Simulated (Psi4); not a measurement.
# UMP2/cc-pVDZ run of C2F5 (pentafluoroethyl), part 2 of 2

Psi4 1.11.

### 3 The quartet, same level

input.json

```json
{
  "schema_name": "qcschema_input",
  "schema_version": 1,
  "molecule": {
    "schema_name": "qcschema_molecule",
    "schema_version": 2,
    "symbols": ["F", "C", "F", "C", "F", "F", "F"],
    "geometry": [2.94991917, -1.5987461, 0.96933502, 0.60851071, -0.88518551, 1.36655545, -0.87707859, -2.79911903, 1.8947528, -0.43150006, 0.90858032, -0.60567612, 1.09218611, 2.88578187, -0.84058797, -2.71137904, 1.69340248, 0.08171176, -0.6306394, -0.20473293, -2.86607202],
    "molecular_charge": 0,
    "molecular_multiplicity": 4,
    "fix_symmetry": "c1"
  },
  "driver": "energy",
  "model": {
    "method": "mp2",
    "basis": "cc-pVDZ"
  },
  "keywords": {
    "reference": "uhf",
    "puream": true,
    "e_convergence": 1e-09,
    "d_convergence": 1e-08,
    "scf_type": "pk",
    "num_frozen_docc": 7,
    "mp2_type": "conv",
    "maxiter": 100
  }
}
```

Run with:

```bash
psi4 --qcschema input.json -n 1 --memory 2200MB
```

stdout:

```text
Psi4 1.11 release

   => Loading Basis Set <=

    Name: CC-PVDZ
    Role: ORBITAL
    Keyword: BASIS

         ---------------------------------------------------------
                                   SCF
                              UHF Reference
                        1 Threads,   2098 MiB Core
         ---------------------------------------------------------

  ==> Geometry <==

    Molecular point group: c1
    Full point group: C1

    Geometry (in Bohr), charge = 0, multiplicity = 4:

       Center              X                  Y                   Z               Mass
    ------------   -----------------  -----------------  -----------------  -----------------
         F            2.960326866806    -1.597367138723     1.014082399253    18.998403162730
         C            0.618918406806    -0.883806548723     1.411302829253    12.000000000000
         F           -0.866670893194    -2.797740068723     1.939500179253    18.998403162730
         C           -0.421092363194     0.909959281277    -0.560928740747    12.000000000000
         F            1.102593806806     2.887160831277    -0.795840590747    18.998403162730
         F           -2.700971343194     1.694781441277     0.126459139253    18.998403162730
         F           -0.620231703194    -0.203353968723    -2.821324640747    18.998403162730

  Running in c1 symmetry.

  Rotational constants: A =      0.12591  B =      0.08037  C =      0.06610 [cm^-1]
  Rotational constants: A =   3774.72703  B =   2409.58098  C =   1981.50833 [MHz]
  Nuclear repulsion =  346.112002489475856

  Charge       = 0
  Multiplicity = 4
  Electrons    = 57
  Nalpha       = 30
  Nbeta        = 27

  ==> Algorithm <==

  SCF Algorithm Type is PK.
  DIIS enabled.
  MOM disabled.
  Fractional occupation disabled.
  Guess Type is SAD.
  Energy threshold   = 1.00e-09
  Density threshold  = 1.00e-08
  Integral threshold = 1.00e-12

  ==> Primary Basis <==

  Basis Set: CC-PVDZ
    Blend: CC-PVDZ
    Number of shells: 42
    Number of basis functions: 98
    Number of Cartesian functions: 105
    Spherical Harmonics?: true
    Max angular momentum: 2

  ==> Integral Setup <==

  Using in-core PK algorithm.
   Calculation information:
      Number of atoms:                   7
      Number of AO shells:              42
      Number of primitives:            154
      Number of atomic orbitals:       105
      Number of basis functions:        98

      Integral cutoff                 1.00e-12
      Number of threads:                 1

  Performing in-core PK
  Using 23537052 doubles for integral storage.
  We computed 359061 shell quartets total.
  Whereas there are 408156 unique shell quartets.

  ==> DiskJK: Disk-Based J/K Matrices <==

    J tasked:                  Yes
    K tasked:                  Yes
    wK tasked:                  No
    Memory [MiB]:             1573
    Schwarz Cutoff:          1E-12

  Minimum eigenvalue in the overlap matrix is 4.2771882239E-03.
  Reciprocal condition number of the overlap matrix is 1.0779371673E-03.
    Using symmetric orthogonalization.

  ==> Pre-Iterations <==

  SCF Guess: Superposition of Atomic Densities via on-the-fly atomic UHF (no occupation information).

   -------------------------
    Irrep   Nso     Nmo
   -------------------------
     A         98      98
   -------------------------
    Total      98      98
   -------------------------

  ==> Iterations <==

                        Total Energy        Delta E     RMS |[F,P]|

   @UHF iter SAD:  -572.18695116425602   -5.72187e+02   0.00000e+00
   @UHF iter   1:  -572.27916903230994   -9.22179e-02   5.70681e-03 DIIS/ADIIS
   @UHF iter   2:  -572.37574354040362   -9.65745e-02   3.51520e-03 DIIS/ADIIS
   @UHF iter   3:  -572.41941838451669   -4.36748e-02   7.63925e-04 DIIS/ADIIS
   @UHF iter   4:  -572.42414385831546   -4.72547e-03   2.33088e-04 DIIS/ADIIS
   @UHF iter   5:  -572.42494835165462   -8.04493e-04   1.04448e-04 DIIS/ADIIS
   @UHF iter   6:  -572.42513280475237   -1.84453e-04   5.11128e-05 DIIS
   @UHF iter   7:  -572.42517349568186   -4.06909e-05   2.45525e-05 DIIS
   @UHF iter   8:  -572.42518508894409   -1.15933e-05   9.12220e-06 DIIS
   @UHF iter   9:  -572.42518664949591   -1.56055e-06   4.09140e-06 DIIS
   @UHF iter  10:  -572.42518698699291   -3.37497e-07   1.85172e-06 DIIS
   @UHF iter  11:  -572.42518706113833   -7.41454e-08   9.75284e-07 DIIS
   @UHF iter  12:  -572.42518707838428   -1.72460e-08   4.23306e-07 DIIS
   @UHF iter  13:  -572.42518708258069   -4.19641e-09   2.01253e-07 DIIS
   @UHF iter  14:  -572.42518708341390   -8.33211e-10   1.01166e-07 DIIS
   @UHF iter  15:  -572.42518708367970   -2.65800e-10   4.79586e-08 DIIS
   @UHF iter  16:  -572.42518708372825   -4.85443e-11   3.09298e-08 DIIS
   @UHF iter  17:  -572.42518708375485   -2.66027e-11   1.72477e-08 DIIS
   @UHF iter  18:  -572.42518708376645   -1.15961e-11   1.08559e-08 DIIS
   @UHF iter  19:  -572.42518708377065   -4.20641e-12   7.03430e-09 DIIS
  Energy and wave function converged.

  ==> Post-Iterations <==

   @Spin Contamination Metric:   2.180310773E-02
   @S^2 Expected:                3.750000000E+00
   @S^2 Observed:                3.771803108E+00
   @S   Expected:                1.500000000E+00
   @S   Observed:                1.500000000E+00

    Orbital Energies [Eh]
    ---------------------

    Alpha Occupied:

       1A    -26.391559     2A    -26.391520     3A    -26.386779
       4A    -26.383134     5A    -26.383109     6A    -11.560823
       7A    -11.491402     8A     -1.798120     9A     -1.758888
      10A     -1.709171    11A     -1.696063    12A     -1.688776
      13A     -1.169880    14A     -0.975793    15A     -0.916065
      16A     -0.901289    17A     -0.883437    18A     -0.855470
      19A     -0.822528    20A     -0.779735    21A     -0.768014
      22A     -0.761402    23A     -0.741813    24A     -0.708762
      25A     -0.705124    26A     -0.694557    27A     -0.692614
      28A     -0.690738    29A     -0.484535    30A     -0.125683

    Alpha Virtual:

      31A      0.264205    32A      0.369875    33A      0.384991
      34A      0.403394    35A      0.438942    36A      0.559658
      37A      0.592130    38A      0.616876    39A      0.637763
      40A      0.692310    41A      0.692933    42A      0.742178
      43A      1.066563    44A      1.146264    45A      1.163978
      46A      1.246026    47A      1.249493    48A      1.322776
      49A      1.323169    50A      1.371352    51A      1.458472
      52A      1.469032    53A      1.502573    54A      1.504489
      55A      1.534628    56A      1.563312    57A      1.583424
      58A      1.601286    59A      1.618920    60A      1.633158
      61A      1.674153    62A      1.689136    63A      1.825776
      64A      1.956462    65A      2.012216    66A      2.068905
      67A      2.099360    68A      2.162852    69A      2.554787
      70A      2.635521    71A      2.689799    72A      2.759162
      73A      2.933315    74A      3.854708    75A      3.888656
      76A      3.890740    77A      3.892339    78A      3.895472
      79A      3.897837    80A      3.899586    81A      3.911224
      82A      3.911281    83A      3.924094    84A      3.946546
      85A      3.956256    86A      4.014579    87A      4.018568
      88A      4.126572    89A      4.212159    90A      4.243802
      91A      4.333640    92A      4.394476    93A      4.419628
      94A      4.464395    95A      4.472979    96A      4.503060
      97A      4.545632    98A      4.577565

    Beta Occupied:

       1A    -26.379019     2A    -26.374081     3A    -26.374038
       4A    -26.362919     5A    -26.362888     6A    -11.545955
       7A    -11.447114     8A     -1.755023     9A     -1.701037
      10A     -1.658277    11A     -1.654828    12A     -1.637750
      13A     -0.997390    14A     -0.922207    15A     -0.848704
      16A     -0.843393    17A     -0.835167    18A     -0.775077
      19A     -0.745107    20A     -0.707600    21A     -0.704652
      22A     -0.687696    23A     -0.678783    24A     -0.674481
      25A     -0.674240    26A     -0.671347    27A     -0.647080

    Beta Virtual:

      28A     -0.182870    29A      0.112834    30A      0.332773
      31A      0.338734    32A      0.396269    33A      0.472373
      34A      0.488051    35A      0.519393    36A      0.622351
      37A      0.658306    38A      0.677450    39A      0.687770
      40A      0.733353    41A      0.761416    42A      0.819700
      43A      1.106952    44A      1.207767    45A      1.220549
      46A      1.275638    47A      1.283273    48A      1.343561
      49A      1.371317    50A      1.398268    51A      1.486299
      52A      1.487813    53A      1.532833    54A      1.532989
      55A      1.578743    56A      1.585358    57A      1.619771
      58A      1.631965    59A      1.649140    60A      1.655483
      61A      1.718375    62A      1.720556    63A      1.883453
      64A      2.012903    65A      2.064847    66A      2.109210
      67A      2.133186    68A      2.206304    69A      2.578909
      70A      2.647825    71A      2.713399    72A      2.779407
      73A      2.949528    74A      3.874832    75A      3.903905
      76A      3.907158    77A      3.907242    78A      3.913361
      79A      3.916606    80A      3.918773    81A      3.929511
      82A      3.940979    83A      3.949986    84A      3.976248
      85A      3.995876    86A      4.045492    87A      4.050849
      88A      4.153111    89A      4.251601    90A      4.260375
      91A      4.355918    92A      4.425589    93A      4.443544
      94A      4.487356    95A      4.502349    96A      4.531925
      97A      4.576292    98A      4.607168

    Final Occupation by Irrep:
              A
    DOCC [    27 ]
    SOCC [     3 ]
    NA   [    30 ]
    NB   [    27 ]

  @UHF Final Energy:  -572.42518708377065

   => Energetics <=

    Nuclear Repulsion Energy =            346.1120024894758558
    One-Electron Energy =               -1485.0917443238322448
    Two-Electron Energy =                 566.5545547505857940
    Total Energy =                       -572.4251870837706520

  UHF NO Occupations:
  HONO-2 :   28  A 1.0000000
  HONO-1 :   29  A 1.0000000
  HONO-0 :   30  A 1.0000000
  LUNO+0 :   31  A 0.0041033
  LUNO+1 :   32  A 0.0017934
  LUNO+2 :   33  A 0.0016985
  LUNO+3 :   34  A 0.0010737

Computation Completed

Properties will be evaluated at   0.000000,   0.000000,   0.000000 [a0]

Properties computed using the SCF density matrix

 Multipole Moments:

 ------------------------------------------------------------------------------------
     Multipole            Electronic (a.u.)      Nuclear  (a.u.)        Total (a.u.)
 ------------------------------------------------------------------------------------

 L = 1.  Multiply by 2.5417464519 to convert [e a0] to [Debye]
 Dipole X            :         -0.0687753            0.0623769           -0.0063984
 Dipole Y            :          0.1130640            0.0082463            0.1213103
 Dipole Z            :         -0.1372803            0.2681329            0.1308526
 Magnitude           :                                                    0.1785484

 ------------------------------------------------------------------------------------

	total time  =          5 seconds =       0.08 minutes
 MINTS: Wrapper to libmints.

   Calculation information:
      Number of threads:                 1
      Number of atoms:                   7
      Number of AO shells:              42
      Number of SO shells:              42
      Number of primitives:            154
      Number of atomic orbitals:       105
      Number of basis functions:        98

      Number of irreps:                  1
      Integral cutoff                 1.00e-12
      Number of functions per irrep: [  98 ]

 OEINTS: Overlap, kinetic, potential, dipole, and quadrupole integrals
         stored in file 35.

      Computing two-electron integrals...done
      Computed 10137056 non-zero two-electron integrals.
        Stored in file 33.

  Module OCC Options:
  ----------------------------------------------------------------------------
  ACTIVE                        => (empty)
  BASIS_RELATIVISTIC            => (empty)
  BENCH                         => (empty)
  CACHELEVEL                    => (empty)
  CCL_ENERGY                    => (empty)
  CC_MAXITER                    => (empty)
  CC_TYPE                       => (empty)
  CEPA_OS_SCALE                 => (empty)
  CEPA_SOS_SCALE                => (empty)
  CEPA_SS_SCALE                 => (empty)
  CEPA_TYPE                     => (empty)
  CI_TYPE                       => (empty)
  CUBEPROP_BASIS_FUNCTIONS      => (empty)
  CUBEPROP_FILEPATH             => (empty)
  CUBEPROP_ISOCONTOUR_THRESHOLD => (empty)
  CUBEPROP_ORBITALS             => (empty)
  CUBEPROP_TASKS                => (empty)
  CUBIC_BASIS_TOLERANCE         => (empty)
  CUBIC_BLOCK_MAX_POINTS        => (empty)
  CUBIC_GRID_OVERAGE            => (empty)
  CUBIC_GRID_SPACING            => (empty)
  CUTOFF                        => (empty)
  DDX                           => (empty)
  DEBUG                         => (empty)
  DERTYPE                       => (empty)
  DF_BASIS_CC                   => (empty)
  DIE_IF_NOT_CONVERGED          => (empty)
  DIIS_MAX_VECS                 => (empty)
  DIIS_MIN_VECS                 => (empty)
  DKH_ORDER                     => (empty)
  DOCC                          => (empty)
  DO_DIIS                       => (empty)
  DO_LEVEL_SHIFT                => (empty)
  DO_SCS                        => (empty)
  DO_SOS                        => (empty)
  E3_SCALE                      => (empty)
  EA_POLES                      => (empty)
  EKT_EA                        => (empty)
  EKT_IP                        => (empty)
  EP_EA_POLES                   => (empty)
  EP_IP_POLES                   => (empty)
  EP_MAXITER                    => (empty)
  EXTERNAL_POTENTIAL_SYMMETRY   => (empty)
  E_CONVERGENCE                 => 1e-09           !
  FREEZE_CORE                   => (empty)
  FREEZE_CORE_POLICY            => (empty)
  FROZEN_DOCC                   => (empty)
  FROZEN_UOCC                   => (empty)
  INTEGRAL_PACKAGE              => (empty)
  IP_POLES                      => (empty)
  LEVEL_SHIFT                   => (empty)
  LITERAL_CFOUR                 => (empty)
  LS_THC_BASIS_TOLERANCE        => (empty)
  LS_THC_DF                     => (empty)
  LS_THC_PRUNING_SCHEME         => (empty)
  LS_THC_RADIAL_POINTS          => (empty)
  LS_THC_SPHERICAL_POINTS       => (empty)
  LS_THC_S_EPSILON              => (empty)
  LS_THC_WEIGHTS_TOLERANCE      => (empty)
  MAT_NUM_COLUMN_PRINT          => (empty)
  MAX_MOGRAD_CONVERGENCE        => (empty)
  MAX_RADIAL_MOMENT             => (empty)
  MBIS_D_CONVERGENCE            => (empty)
  MBIS_MAXITER                  => (empty)
  MBIS_PRUNING_SCHEME           => (empty)
  MBIS_RADIAL_POINTS            => (empty)
  MBIS_SPHERICAL_POINTS         => (empty)
  MOGRAD_DAMPING                => (empty)
  MOLDEN_WITH_VIRTUAL           => (empty)
  MO_MAXITER                    => (empty)
  MO_READ                       => (empty)
  MO_STEP_MAX                   => (empty)
  MO_WRITE                      => (empty)
  MP2_OS_SCALE                  => (empty)
  MP2_SOS_SCALE                 => (empty)
  MP2_SOS_SCALE2                => (empty)
  MP2_SS_SCALE                  => (empty)
  MP2_TYPE                      => CONV            !
  MP_TYPE                       => (empty)
  NAT_ORBS                      => (empty)
  NUM_FROZEN_DOCC               => 7               !
  NUM_FROZEN_UOCC               => (empty)
  NUM_GPUS                      => (empty)
  OCC_ORBS_PRINT                => (empty)
  OEPROP                        => (empty)
  OPT_METHOD                    => (empty)
  ORBITAL_OPTIMIZER_PACKAGE     => (empty)
  ORB_OPT                       => FALSE           !
  ORB_RESP_SOLVER               => (empty)
  ORTH_TYPE                     => (empty)
  OS_SCALE                      => (empty)
  PARENT_SYMMETRY               => (empty)
  PCG_BETA_TYPE                 => (empty)
  PCG_CONVERGENCE               => (empty)
  PCG_MAXITER                   => (empty)
  PCM                           => (empty)
  PE                            => (empty)
  PRINT                         => (empty)
  PRINT_NOONS                   => (empty)
  PROPERTIES                    => (empty)
  PROPERTIES_ORIGIN             => (empty)
  PUREAM                        => TRUE            !
  QC_MODULE                     => (empty)
  RAS1                          => (empty)
  RAS2                          => (empty)
  RAS3                          => (empty)
  RAS4                          => (empty)
  RELATIVISTIC                  => (empty)
  RELAXED                       => (empty)
  REMP_A                        => (empty)
  RESTRICTED_DOCC               => (empty)
  RESTRICTED_UOCC               => (empty)
  RMS_MOGRAD_CONVERGENCE        => (empty)
  R_CONVERGENCE                 => (empty)
  SCF_TYPE                      => PK              !
  SCREENING                     => (empty)
  SCS_TYPE                      => (empty)
  SOCC                          => (empty)
  SOS_TYPE                      => (empty)
  SPIN_SCALE_TYPE               => NONE            !
  SS_SCALE                      => (empty)
  SYMMETRIZE                    => (empty)
  TPDM_ABCD_TYPE                => (empty)
  WFN                           => (empty)
  WFN_TYPE                      => OMP2            !
  WRITER_FILE_LABEL             => (empty)
  ZORA_BASIS_TOLERANCE          => (empty)
  ZORA_NR_DEBUG                 => (empty)
  ZORA_PRUNING_SCHEME           => (empty)
  ZORA_RADIAL_POINTS            => (empty)
  ZORA_SPHERICAL_POINTS         => (empty)

 ==============================================================================
 ==============================================================================
 ==============================================================================

                             MP2

 ==============================================================================
 ==============================================================================
 ==============================================================================

	MO spaces per irreps...

	IRREP   FC   AOCC  BOCC  AVIR    BVIR  FV
	==========================================
	   A     7    23    20    68     71     0
	==========================================

	Computing MP2 energy using SCF MOs (Canonical MP2)...
	==============================================================================
	Nuclear Repulsion Energy (a.u.)    :   346.11200248947586
	SCF Energy (a.u.)                  :  -572.42518708377065
	REF Energy (a.u.)                  :  -572.42518708377065
	Alpha-Alpha Contribution (a.u.)    :    -0.17632941293786
	Alpha-Beta Contribution (a.u.)     :    -0.84600661982095
	Beta-Beta Contribution (a.u.)      :    -0.16885974139471
	Scaled_SS Correlation Energy (a.u.):    -0.11506305144419
	Scaled_OS Correlation Energy (a.u.):    -1.01520794378514
	SCS-MP2 Total Energy (a.u.)        :  -573.55545807900000
	SOS-MP2 Total Energy (a.u.)        :  -573.52499568953783
	SCSN-MP2 Total Energy (a.u.)       :  -573.03271999539595
	SCS-MP2-VDW Total Energy (a.u.)    :  -573.68067013430766
	SOS-PI-MP2 Total Energy (a.u.)     :  -573.60959635151994
	MP2 Correlation Energy (a.u.)      :    -1.19119577415352
	MP2 Total Energy (a.u.)            :  -573.61638285792412
	==============================================================================

	total time  =          3 seconds =       0.05 minutes

    Psi4 run time: 0:00:10.59
```

The result, in JSON:

```text
{
 "driver": "energy",
 "model": {
  "method": "mp2",
  "basis": "cc-pVDZ"
 },
 "success": true,
 "return_result": -573.6163828579241,
 "properties": {
  "calcinfo_nbasis": 98,
  "calcinfo_nmo": 98,
  "calcinfo_nalpha": 30,
  "calcinfo_nbeta": 27,
  "calcinfo_natom": 7,
  "nuclear_repulsion_energy": 346.11200248947586,
  "return_energy": -573.6163828579241,
  "scf_one_electron_energy": -1485.0917443238322,
  "scf_two_electron_energy": 566.5545547505858,
  "scf_dipole_moment": [-0.006398403015720255, 0.1213102894117189, 0.1308526097293965],
  "scf_total_energy": -572.4251870837707,
  "scf_iterations": 19,
  "mp2_same_spin_correlation_energy": -0.34518915433256914,
  "mp2_opposite_spin_correlation_energy": -0.8460066198209482,
  "mp2_singles_energy": 0.0,
  "mp2_doubles_energy": -1.1911957741535173,
  "mp2_correlation_energy": -1.1911957741534707,
  "mp2_total_energy": -573.6163828579241
 }
}
```

Run time: 12 s. Hardware: 1 thread of Intel Xeon 6975P-C (Granite Rapids), shared host; peak memory 0.59 GiB.

### 4 Results

The summary covers parts 1 to 2.

At UMP2/cc-pVDZ, 7 core orbitals frozen:

| quantity | value |
| --- | --- |
| doublet: total energy | -574.06160 Eh |
| doublet: HOMO energy (Hartree–Fock orbitals) (highest over α and β) | -12.58 eV |
| doublet: LUMO energy (Hartree–Fock orbitals) (lowest over α and β) | 2.56 eV |
| doublet: correlation energy (7 core orbitals frozen) | -1155.7 mEh |
| doublet: ⟨S²⟩ of the reference determinant | 0.756 |
| quartet: total energy | -573.61638 Eh |
| quartet: HOMO energy (Hartree–Fock orbitals) (highest over α and β) | -3.42 eV |
| quartet: correlation energy (7 core orbitals frozen) | -1191.2 mEh |
| quartet: ⟨S²⟩ of the reference determinant | 3.772 |
| vertical energy of the quartet above the doublet | 12.115 eV |

At this shape the quartet lies 12.11 eV (279 kcal/mol) above the doublet.
